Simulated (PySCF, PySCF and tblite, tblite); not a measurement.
# C₂H₁₄Si₄: telling isomers apart by computed NMR, part 2 of 4

PySCF and tblite. Atoms count from 0. The steps go on from the part before.

## Step 6: GFN2-xTB relaxation, isomer B, conformer 1

Job settings and geometry (Å):

```
{"job": {"xc": "GFN2-xTB", "basis": "xTB", "kind": "relax"}, "charge": 0, "multiplicity": 1}
C     -1.123400    -1.327000    -1.268400
Si    -0.982700    -0.703400     0.455800
Si    -2.679800     0.752600     0.926800
Si     0.984800     0.476700     0.700200
C      1.114100     1.754400    -0.600600
Si     2.693600    -1.046800     0.481100
H     -2.072800    -1.860600    -1.416500
H     -0.314600    -2.010300    -1.514200
H     -1.100600    -0.509600    -1.993800
H     -1.003200    -1.854100     1.422500
H     -4.003400     0.076900     0.748300
H     -2.587900     1.259800     2.317900
H     -2.626400     1.907900    -0.005500
H      1.029400     1.108300     2.050600
H      1.071700     1.327600    -1.609000
H      0.300000     2.487000    -0.521300
H      2.057300     2.313400    -0.524600
H      4.008200    -0.359500     0.590600
H      2.612900    -2.087700     1.542800
H      2.617800    -1.695000    -0.843800
```

The program printed:

```text
step      E/eV     max force
  0    -497.23212    2.096
  1    -497.37667    0.583
  2    -497.40795    0.270
  3    -497.42926    0.333
  4    -497.44101    0.381
  5    -497.45919    0.360
  6    -497.47700    0.313
  7    -497.49854    0.398
  8    -497.51498    0.287
  9    -497.52653    0.202
 10    -497.53382    0.127
 11    -497.53836    0.187
 12    -497.54210    0.169
 13    -497.54583    0.126
 14    -497.54967    0.129
 15    -497.55367    0.143
 16    -497.55736    0.161
 17    -497.56027    0.116
 18    -497.56231    0.105
 19    -497.56392    0.111
 20    -497.56558    0.150
 21    -497.56723    0.132
 22    -497.56857    0.067
 23    -497.56957    0.067
 24    -497.57055    0.084
 25    -497.57196    0.137
 26    -497.57419    0.171
 27    -497.57688    0.154
 28    -497.57882    0.075
 29    -497.57963    0.067
 30    -497.58006    0.048
 31    -497.58066    0.074
 32    -497.58147    0.089
 33    -497.58222    0.067
 34    -497.58261    0.039
 35    -497.58261    0.039
 36    -497.58271    0.029
 37    -497.58294    0.034
 38    -497.58302    0.037
 39    -497.58321    0.027
 40    -497.58331    0.029
 41    -497.58343    0.034
 42    -497.58361    0.058
 43    -497.58388    0.070
 44    -497.58414    0.055
 45    -497.58434    0.032
 46    -497.58452    0.039
 47    -497.58478    0.051
 48    -497.58513    0.063
 49    -497.58544    0.048
 50    -497.58560    0.022
 51    -497.58569    0.030
 52    -497.58579    0.037
 53    -497.58596    0.040
 54    -497.58621    0.040
 55    -497.58646    0.034
 56    -497.58662    0.028
 57    -497.58669    0.023
 58    -497.58672    0.017
 59    -497.58675    0.011
 60    -497.58678    0.015
 61    -497.58681    0.023
 62    -497.58686    0.028
 63    -497.58691    0.025
 64    -497.58696    0.015
 65    -497.58699    0.016
 66    -497.58702    0.015
 67    -497.58705    0.012
 68    -497.58708    0.015
 69    -497.58712    0.025
 70    -497.58718    0.034
 71    -497.58724    0.034
 72    -497.58729    0.022
 73    -497.58732    0.010
 74    -497.58733    0.009
 75    -497.58734    0.011
 76    -497.58736    0.012
 77    -497.58737    0.011
 78    -497.58738    0.007
 79    -497.58740    0.009
 80    -497.58741    0.010
 81    -497.58742    0.009
 82    -497.58742    0.009
 83    -497.58743    0.007
 84    -497.58744    0.008
 85    -497.58744    0.009
 86    -497.58745    0.009
 87    -497.58746    0.008
 88    -497.58747    0.006
 89    -497.58747    0.006
 90    -497.58748    0.009
 91    -497.58749    0.012
 92    -497.58751    0.013
 93    -497.58753    0.011
 94    -497.58755    0.011
 95    -497.58757    0.014
 96    -497.58760    0.019
 97    -497.58763    0.020
 98    -497.58766    0.017
 99    -497.58771    0.019
100    -497.58778    0.028
101    -497.58790    0.037
102    -497.58810    0.047
103    -497.58834    0.040
104    -497.58854    0.030
105    -497.58867    0.031
106    -497.58877    0.032
107    -497.58886    0.026
108    -497.58892    0.015
109    -497.58895    0.010
110    -497.58898    0.012
111    -497.58901    0.016
112    -497.58906    0.016
113    -497.58911    0.015
114    -497.58915    0.013
115    -497.58918    0.013
116    -497.58922    0.015
117    -497.58928    0.018
118    -497.58936    0.020
119    -497.58946    0.019
120    -497.58954    0.018
121    -497.58962    0.028
122    -497.58970    0.037
123    -497.58983    0.033
124    -497.59001    0.028
125    -497.59010    0.023
126    -497.59022    0.025
127    -497.59033    0.029
128    -497.59050    0.034
129    -497.59072    0.036
130    -497.59099    0.047
131    -497.59128    0.058
132    -497.59152    0.053
133    -497.59185    0.052
134    -497.59217    0.033
135    -497.59252    0.031
136    -497.59266    0.035
137    -497.59286    0.032
138    -497.59300    0.021
139    -497.59313    0.022
140    -497.59324    0.030
141    -497.59334    0.047
142    -497.59346    0.041
143    -497.59360    0.036
144    -497.59379    0.023
145    -497.59386    0.021
146    -497.59398    0.019
147    -497.59406    0.023
148    -497.59415    0.026
149    -497.59424    0.025
150    -497.59436    0.028
151    -497.59449    0.026
152    -497.59459    0.021
153    -497.59466    0.015
154    -497.59469    0.018
155    -497.59473    0.017
156    -497.59479    0.012
157    -497.59484    0.010
158    -497.59487    0.010
159    -497.59489    0.010
160    -497.59491    0.012
161    -497.59495    0.012
162    -497.59499    0.012
163    -497.59501    0.013
164    -497.59504    0.011
165    -497.59506    0.008
166    -497.59509    0.010
167    -497.59511    0.012
168    -497.59512    0.009
169    -497.59513    0.006
170    -497.59514    0.007
171    -497.59516    0.009
172    -497.59517    0.012
173    -497.59518    0.011
174    -497.59519    0.007
175    -497.59520    0.008
176    -497.59521    0.009
177    -497.59522    0.008
178    -497.59523    0.007
179    -497.59524    0.007
180    -497.59525    0.008
181    -497.59526    0.009
182    -497.59526    0.009
183    -497.59527    0.008
184    -497.59528    0.008
185    -497.59529    0.005
186    -497.59530    0.005
187    -497.59530    0.005
188    -497.59531    0.006
189    -497.59532    0.007
190    -497.59532    0.005
191    -497.59533    0.005
192    -497.59533    0.005
193    -497.59534    0.006
194    -497.59535    0.006
195    -497.59535    0.005
196    -497.59536    0.006
197    -497.59536    0.006
198    -497.59537    0.007
199    -497.59538    0.006
200    -497.59538    0.006
201    -497.59539    0.007
202    -497.59539    0.007
203    -497.59540    0.006
204    -497.59540    0.005
205    -497.59541    0.007
206    -497.59542    0.010
207    -497.59543    0.012
208    -497.59544    0.012
209    -497.59546    0.008
210    -497.59547    0.007
211    -497.59547    0.007
212    -497.59548    0.008
213    -497.59549    0.008
214    -497.59550    0.009
215    -497.59551    0.007
216    -497.59551    0.006
217    -497.59552    0.005
218    -497.59552    0.004
219    -497.59553    0.005
220    -497.59553    0.006
221    -497.59554    0.005
222    -497.59554    0.005
223    -497.59554    0.005
224    -497.59555    0.007
225    -497.59555    0.007
226    -497.59556    0.005
227    -497.59556    0.005
228    -497.59557    0.005
229    -497.59557    0.007
230    -497.59558    0.008
231    -497.59559    0.006
232    -497.59559    0.005
233    -497.59559    0.005
234    -497.59560    0.007
235    -497.59561    0.007
236    -497.59562    0.008
237    -497.59562    0.006
238    -497.59563    0.006
239    -497.59563    0.008
240    -497.59564    0.007
241    -497.59564    0.006
242    -497.59565    0.006
243    -497.59565    0.006
244    -497.59566    0.005
245    -497.59566    0.005
246    -497.59567    0.006
247    -497.59567    0.006
248    -497.59568    0.005
249    -497.59568    0.004
250    -497.59568    0.004
251    -497.59569    0.005
252    -497.59569    0.006
253    -497.59570    0.005
254    -497.59570    0.004
```

Hardware: 1 thread of Arm Neoverse V1, shared host.

Gain 0.364 eV; displacement 0.76 Å root mean square.

GFN2-xTB relaxation, isomer B, conformer 2:

Job settings and geometry (Å):

```
{"job": {"xc": "GFN2-xTB", "basis": "xTB", "kind": "relax"}, "charge": 0, "multiplicity": 1}
C     -2.038000    -1.630400    -0.103100
Si    -1.207300    -0.158400     0.628800
Si    -1.618300     1.704200    -0.624100
Si     1.071600    -0.499500     0.677600
C      1.903200     0.892300     1.560300
Si     1.825900    -0.648700    -1.481600
H     -1.839000    -2.533500     0.467900
H     -1.718900    -1.803200    -1.128800
H     -3.128000    -1.495700    -0.114600
H     -1.689400     0.037900     2.038400
H     -1.214000     1.455700    -2.032500
H     -3.081900     2.025600    -0.605400
H     -0.862000     2.863500    -0.086900
H      1.353100    -1.779400     1.409800
H      1.538400     1.004200     2.582900
H      2.984300     0.741000     1.616600
H      1.733300     1.852600     1.049900
H      3.280300    -0.974200    -1.500100
H      1.079200    -1.698500    -2.203400
H      1.622200     0.655300    -2.155000
```

The program printed:

```text
step      E/eV     max force
  0    -497.31953    1.703
  1    -497.42860    0.589
  2    -497.45705    0.248
  3    -497.47296    0.291
  4    -497.48855    0.345
  5    -497.50858    0.365
  6    -497.52789    0.296
  7    -497.54379    0.264
  8    -497.55274    0.164
  9    -497.55784    0.141
 10    -497.56056    0.082
 11    -497.56215    0.123
 12    -497.56358    0.118
 13    -497.56517    0.101
 14    -497.56690    0.115
 15    -497.56845    0.095
 16    -497.56957    0.089
 17    -497.57032    0.061
 18    -497.57085    0.056
 19    -497.57129    0.044
 20    -497.57174    0.068
 21    -497.57222    0.079
 22    -497.57266    0.061
 23    -497.57296    0.033
 24    -497.57296    0.033
 25    -497.57307    0.026
 26    -497.57334    0.031
 27    -497.57346    0.040
 28    -497.57383    0.046
 29    -497.57410    0.046
 30    -497.57443    0.042
 31    -497.57478    0.051
 32    -497.57526    0.063
 33    -497.57577    0.055
 34    -497.57620    0.045
 35    -497.57652    0.041
 36    -497.57689    0.056
 37    -497.57743    0.080
 38    -497.57813    0.074
 39    -497.57877    0.048
 40    -497.57923    0.048
 41    -497.57965    0.055
 42    -497.58018    0.066
 43    -497.58085    0.071
 44    -497.58154    0.065
 45    -497.58212    0.062
 46    -497.58262    0.070
 47    -497.58312    0.068
 48    -497.58351    0.042
 49    -497.58376    0.040
 50    -497.58394    0.040
 51    -497.58414    0.047
 52    -497.58437    0.041
 53    -497.58458    0.033
 54    -497.58471    0.027
 55    -497.58479    0.026
 56    -497.58486    0.021
 57    -497.58493    0.018
 58    -497.58499    0.019
 59    -497.58504    0.020
 60    -497.58509    0.016
 61    -497.58513    0.016
 62    -497.58518    0.023
 63    -497.58525    0.026
 64    -497.58533    0.032
 65    -497.58541    0.029
 66    -497.58547    0.019
 67    -497.58552    0.018
 68    -497.58556    0.016
 69    -497.58561    0.019
 70    -497.58568    0.024
 71    -497.58575    0.027
 72    -497.58581    0.024
 73    -497.58585    0.016
 74    -497.58588    0.012
 75    -497.58589    0.013
 76    -497.58591    0.011
 77    -497.58592    0.010
 78    -497.58593    0.011
 79    -497.58595    0.011
 80    -497.58599    0.015
 81    -497.58604    0.018
 82    -497.58610    0.016
 83    -497.58614    0.012
 84    -497.58616    0.010
 85    -497.58618    0.010
 86    -497.58621    0.018
 87    -497.58626    0.026
 88    -497.58632    0.029
 89    -497.58638    0.022
 90    -497.58643    0.014
 91    -497.58647    0.012
 92    -497.58649    0.010
 93    -497.58650    0.009
 94    -497.58652    0.010
 95    -497.58653    0.011
 96    -497.58656    0.016
 97    -497.58659    0.016
 98    -497.58661    0.008
 99    -497.58662    0.008
100    -497.58663    0.008
101    -497.58665    0.017
102    -497.58670    0.027
103    -497.58678    0.035
104    -497.58689    0.034
105    -497.58702    0.037
106    -497.58716    0.035
107    -497.58734    0.037
108    -497.58754    0.043
109    -497.58774    0.036
110    -497.58786    0.023
111    -497.58794    0.020
112    -497.58802    0.031
113    -497.58812    0.033
114    -497.58822    0.023
115    -497.58826    0.021
116    -497.58833    0.017
117    -497.58838    0.021
118    -497.58851    0.026
119    -497.58861    0.028
120    -497.58876    0.027
121    -497.58885    0.024
122    -497.58893    0.021
123    -497.58899    0.013
124    -497.58902    0.011
125    -497.58904    0.011
126    -497.58907    0.011
127    -497.58909    0.011
128    -497.58911    0.010
129    -497.58913    0.013
130    -497.58916    0.018
131    -497.58921    0.022
132    -497.58930    0.023
133    -497.58940    0.022
134    -497.58948    0.019
135    -497.58954    0.026
136    -497.58962    0.022
137    -497.58977    0.030
138    -497.58994    0.031
139    -497.59012    0.037
140    -497.59031    0.041
141    -497.59050    0.041
142    -497.59072    0.051
143    -497.59094    0.054
144    -497.59118    0.049
145    -497.59144    0.047
146    -497.59158    0.041
147    -497.59189    0.061
148    -497.59215    0.036
149    -497.59249    0.036
150    -497.59272    0.041
151    -497.59300    0.037
152    -497.59322    0.025
153    -497.59338    0.024
154    -497.59349    0.043
155    -497.59359    0.043
156    -497.59373    0.033
157    -497.59390    0.022
158    -497.59396    0.019
159    -497.59404    0.020
160    -497.59412    0.018
161    -497.59419    0.019
162    -497.59426    0.018
163    -497.59432    0.015
164    -497.59434    0.011
165    -497.59436    0.009
166    -497.59438    0.010
167    -497.59441    0.016
168    -497.59444    0.017
169    -497.59447    0.012
170    -497.59448    0.010
171    -497.59449    0.009
172    -497.59451    0.009
173    -497.59454    0.010
174    -497.59456    0.011
175    -497.59460    0.014
176    -497.59463    0.013
177    -497.59467    0.012
178    -497.59471    0.014
179    -497.59474    0.016
180    -497.59478    0.016
181    -497.59482    0.019
182    -497.59487    0.018
183    -497.59489    0.017
184    -497.59492    0.011
185    -497.59494    0.008
186    -497.59496    0.009
187    -497.59499    0.009
188    -497.59502    0.014
189    -497.59505    0.015
190    -497.59507    0.011
191    -497.59509    0.011
192    -497.59509    0.012
193    -497.59511    0.011
194    -497.59512    0.007
195    -497.59514    0.006
196    -497.59514    0.006
197    -497.59515    0.005
198    -497.59515    0.004
199    -497.59516    0.004
200    -497.59516    0.004
```

Hardware: 1 thread of Arm Neoverse V1, shared host.

The energy fell by 0.276 eV, and the atoms moved 0.80 Å (root mean square).

## Step 7: GFN2-xTB relaxation, isomer B, conformer 3

Job settings and geometry (Å):

```
{"job": {"xc": "GFN2-xTB", "basis": "xTB", "kind": "relax"}, "charge": 0, "multiplicity": 1}
C     -2.189000    -1.213500     0.644900
Si    -0.945300     0.146700     0.661700
Si    -1.817000     2.040600    -0.262000
Si     0.877500    -0.479500    -0.600100
C      1.622500    -2.015900     0.139300
Si     2.401700     1.227000    -0.533600
H     -1.793800    -2.131000     1.070300
H     -2.525400    -1.432200    -0.367700
H     -3.077200    -0.943100     1.232400
H     -0.507000     0.391600     2.077700
H     -0.837100     3.146000    -0.207600
H     -2.186800     1.786300    -1.683100
H     -3.054700     2.455800     0.482000
H      0.441100    -0.759000    -1.991000
H      2.495800    -2.328100    -0.439000
H      1.942200    -1.858400     1.179300
H      0.910100    -2.840400     0.131500
H      2.770700     1.524000     0.877100
H      3.634200     0.846700    -1.268600
H      1.832300     2.447100    -1.146500
```

The program printed:

```text
step      E/eV     max force
  0    -497.28390    1.518
  1    -497.36295    0.485
  2    -497.38870    0.290
  3    -497.40343    0.295
  4    -497.41691    0.393
  5    -497.43488    0.408
  6    -497.45399    0.306
  7    -497.47263    0.328
  8    -497.48507    0.235
  9    -497.49213    0.175
 10    -497.49605    0.144
 11    -497.49884    0.180
 12    -497.50171    0.187
 13    -497.50500    0.145
 14    -497.50876    0.161
 15    -497.51270    0.142
 16    -497.51622    0.162
 17    -497.51875    0.118
 18    -497.52013    0.078
 19    -497.52089    0.049
 20    -497.52158    0.085
 21    -497.52242    0.099
 22    -497.52345    0.083
 23    -497.52446    0.087
 24    -497.52534    0.067
 25    -497.52620    0.092
 26    -497.52715    0.101
 27    -497.52809    0.079
 28    -497.52879    0.051
 29    -497.52927    0.046
 30    -497.52976    0.066
 31    -497.53040    0.088
 32    -497.53105    0.082
 33    -497.53146    0.045
 34    -497.53163    0.029
 35    -497.53163    0.029
 36    -497.53170    0.027
 37    -497.53203    0.032
 38    -497.53212    0.031
 39    -497.53228    0.020
 40    -497.53237    0.021
 41    -497.53254    0.035
 42    -497.53275    0.051
 43    -497.53303    0.049
 44    -497.53329    0.035
 45    -497.53354    0.035
 46    -497.53381    0.048
 47    -497.53416    0.058
 48    -497.53452    0.049
 49    -497.53482    0.034
 50    -497.53506    0.033
 51    -497.53531    0.046
 52    -497.53562    0.062
 53    -497.53598    0.066
 54    -497.53634    0.045
 55    -497.53667    0.041
 56    -497.53696    0.042
 57    -497.53722    0.051
 58    -497.53746    0.046
 59    -497.53766    0.031
 60    -497.53782    0.027
 61    -497.53795    0.028
 62    -497.53807    0.031
 63    -497.53820    0.038
 64    -497.53836    0.041
 65    -497.53856    0.035
 66    -497.53878    0.030
 67    -497.53900    0.031
 68    -497.53920    0.032
 69    -497.53937    0.030
 70    -497.53952    0.030
 71    -497.53966    0.028
 72    -497.53980    0.028
 73    -497.53997    0.030
 74    -497.54015    0.038
 75    -497.54029    0.034
 76    -497.54037    0.018
 77    -497.54041    0.012
 78    -497.54043    0.011
 79    -497.54046    0.016
 80    -497.54049    0.018
 81    -497.54053    0.015
 82    -497.54057    0.012
 83    -497.54060    0.011
 84    -497.54062    0.013
 85    -497.54064    0.011
 86    -497.54065    0.010
 87    -497.54066    0.010
 88    -497.54067    0.012
 89    -497.54069    0.014
 90    -497.54070    0.012
 91    -497.54071    0.008
 92    -497.54072    0.010
 93    -497.54074    0.015
 94    -497.54075    0.018
 95    -497.54077    0.017
 96    -497.54079    0.012
 97    -497.54081    0.011
 98    -497.54083    0.010
 99    -497.54085    0.015
100    -497.54086    0.013
101    -497.54087    0.007
102    -497.54088    0.008
103    -497.54090    0.010
104    -497.54091    0.015
105    -497.54093    0.013
106    -497.54094    0.007
107    -497.54094    0.002
```

The energy fell by 0.257 eV, and the atoms moved 0.22 Å (root mean square).

## Step 8: Shieldings, isomer B, conformer 1: PBE0/pcSseg-1

Job settings and geometry (Å):

```
{"job": {"xc": "PBE0", "basis": "pcSseg-1", "kind": "nmr", "pop": false}, "charge": 0, "multiplicity": 1}
C     -1.104713    -1.788561    -0.826902
Si    -1.084622    -0.570473     0.645762
Si    -2.812776     0.961371     0.370908
Si     1.095086     0.270582     0.817373
C      1.101535     1.997187    -0.001561
Si     2.809379    -1.001336    -0.104731
H     -2.057429    -2.303952    -0.906447
H     -0.331787    -2.545726    -0.726646
H     -0.935173    -1.272648    -1.768318
H     -1.368670    -1.418755     1.826335
H     -4.161895     0.388358     0.329848
H     -2.818625     1.950396     1.453246
H     -2.667225     1.720013    -0.876813
H      1.398999     0.540453     2.241726
H      0.914616     1.928723    -1.069925
H      0.335249     2.640287     0.422604
H      2.056555     2.497647     0.128866
H      4.161603    -0.464085     0.076229
H      2.826239    -2.354054     0.460354
H      2.638506    -1.164747    -1.553052
```

The program printed:

```text
coarse grid: 17352 points
cycle   1  E = -1241.8818185742  dE = -1.485e-01  |g| = 4.345e-01  |ddm| = 3.808e+00
cycle   2  E = -1241.8625475667  dE =  1.927e-02  |g| = 5.020e-01  |ddm| = 7.636e-01
cycle   3  E = -1241.9304492083  dE = -6.790e-02  |g| = 3.240e-02  |ddm| = 4.608e-01
cycle   4  E = -1241.9307604246  dE = -3.112e-04  |g| = 1.056e-02  |ddm| = 6.990e-02
cycle   5  E = -1241.9308022854  dE = -4.186e-05  |g| = 2.132e-03  |ddm| = 2.587e-02
cycle   6  E = -1241.9308039829  dE = -1.697e-06  |g| = 3.559e-04  |ddm| = 4.326e-03
final grid: 145328 points
cycle   7  E = -1241.9631255299  dE = -2.221e-05  |g| = 6.743e-03  |ddm| = 2.202e-02
cycle   8  E = -1241.9631197520  dE =  5.778e-06  |g| = 8.073e-03  |ddm| = 1.199e-02
cycle   9  E = -1241.9631366781  dE = -1.693e-05  |g| = 4.302e-04  |ddm| = 6.954e-03
cycle  10  E = -1241.9631367229  dE = -4.479e-08  |g| = 7.988e-05  |ddm| = 8.160e-04
cycle  11  E = -1241.9631367253  dE = -2.407e-09  |g| = 2.051e-05  |ddm| = 2.029e-04
cycle  12  E = -1241.9631367255  dE = -1.467e-10  |g| = 4.788e-06  |ddm| = 4.143e-05
converged SCF energy = -1241.9631367255

GIAO shielding tensors (ppm)
atom      isotropic    diamagn.    paramagn.     s11        s22        s33       span
  0 C      193.999     254.099     -60.100    187.289    196.941    197.767     10.477
  1 Si     430.884     881.986    -451.102    407.044    424.419    461.190     54.146
  2 Si     463.978     880.744    -416.766    446.986    460.486    484.463     37.477
  3 Si     430.739     881.982    -451.243    406.910    424.431    460.877     53.967
  4 C      194.024     254.055     -60.031    187.313    197.004    197.755     10.442
  5 Si     464.074     880.763    -416.690    447.120    460.649    484.451     37.331
  6 H       31.381      30.103       1.278     25.810     28.541     39.791     13.981
  7 H       31.451      32.071      -0.620     25.772     29.897     38.682     12.910
  8 H       31.629      33.140      -1.511     27.818     29.391     37.678      9.859
  9 H       27.643      30.507      -2.865     24.785     24.971     33.172      8.388
 10 H       28.171      29.086      -0.915     24.553     25.657     34.303      9.750
 11 H       28.260      29.539      -1.280     24.446     26.353     33.980      9.533
 12 H       28.299      30.014      -1.715     24.768     26.988     33.141      8.373
 13 H       27.641      30.505      -2.865     24.789     24.962     33.172      8.383
 14 H       31.631      33.127      -1.496     27.808     29.404     37.681      9.873
 15 H       31.450      32.022      -0.572     25.784     29.878     38.688     12.904
 16 H       31.383      30.069       1.314     25.810     28.545     39.794     13.984
 17 H       28.174      29.099      -0.925     24.554     25.657     34.311      9.757
 18 H       28.262      29.560      -1.298     24.450     26.355     33.980      9.530
 19 H       28.299      30.035      -1.736     24.761     27.003     33.132      8.371
```

Run time: 28 s. Hardware: 1 thread of Arm Neoverse V1, shared host; peak memory 1.1 GiB.

In short: HOMO -7.84 eV, LUMO -0.89 eV; dipole 0.49 D.

[end of part 2 of 4]
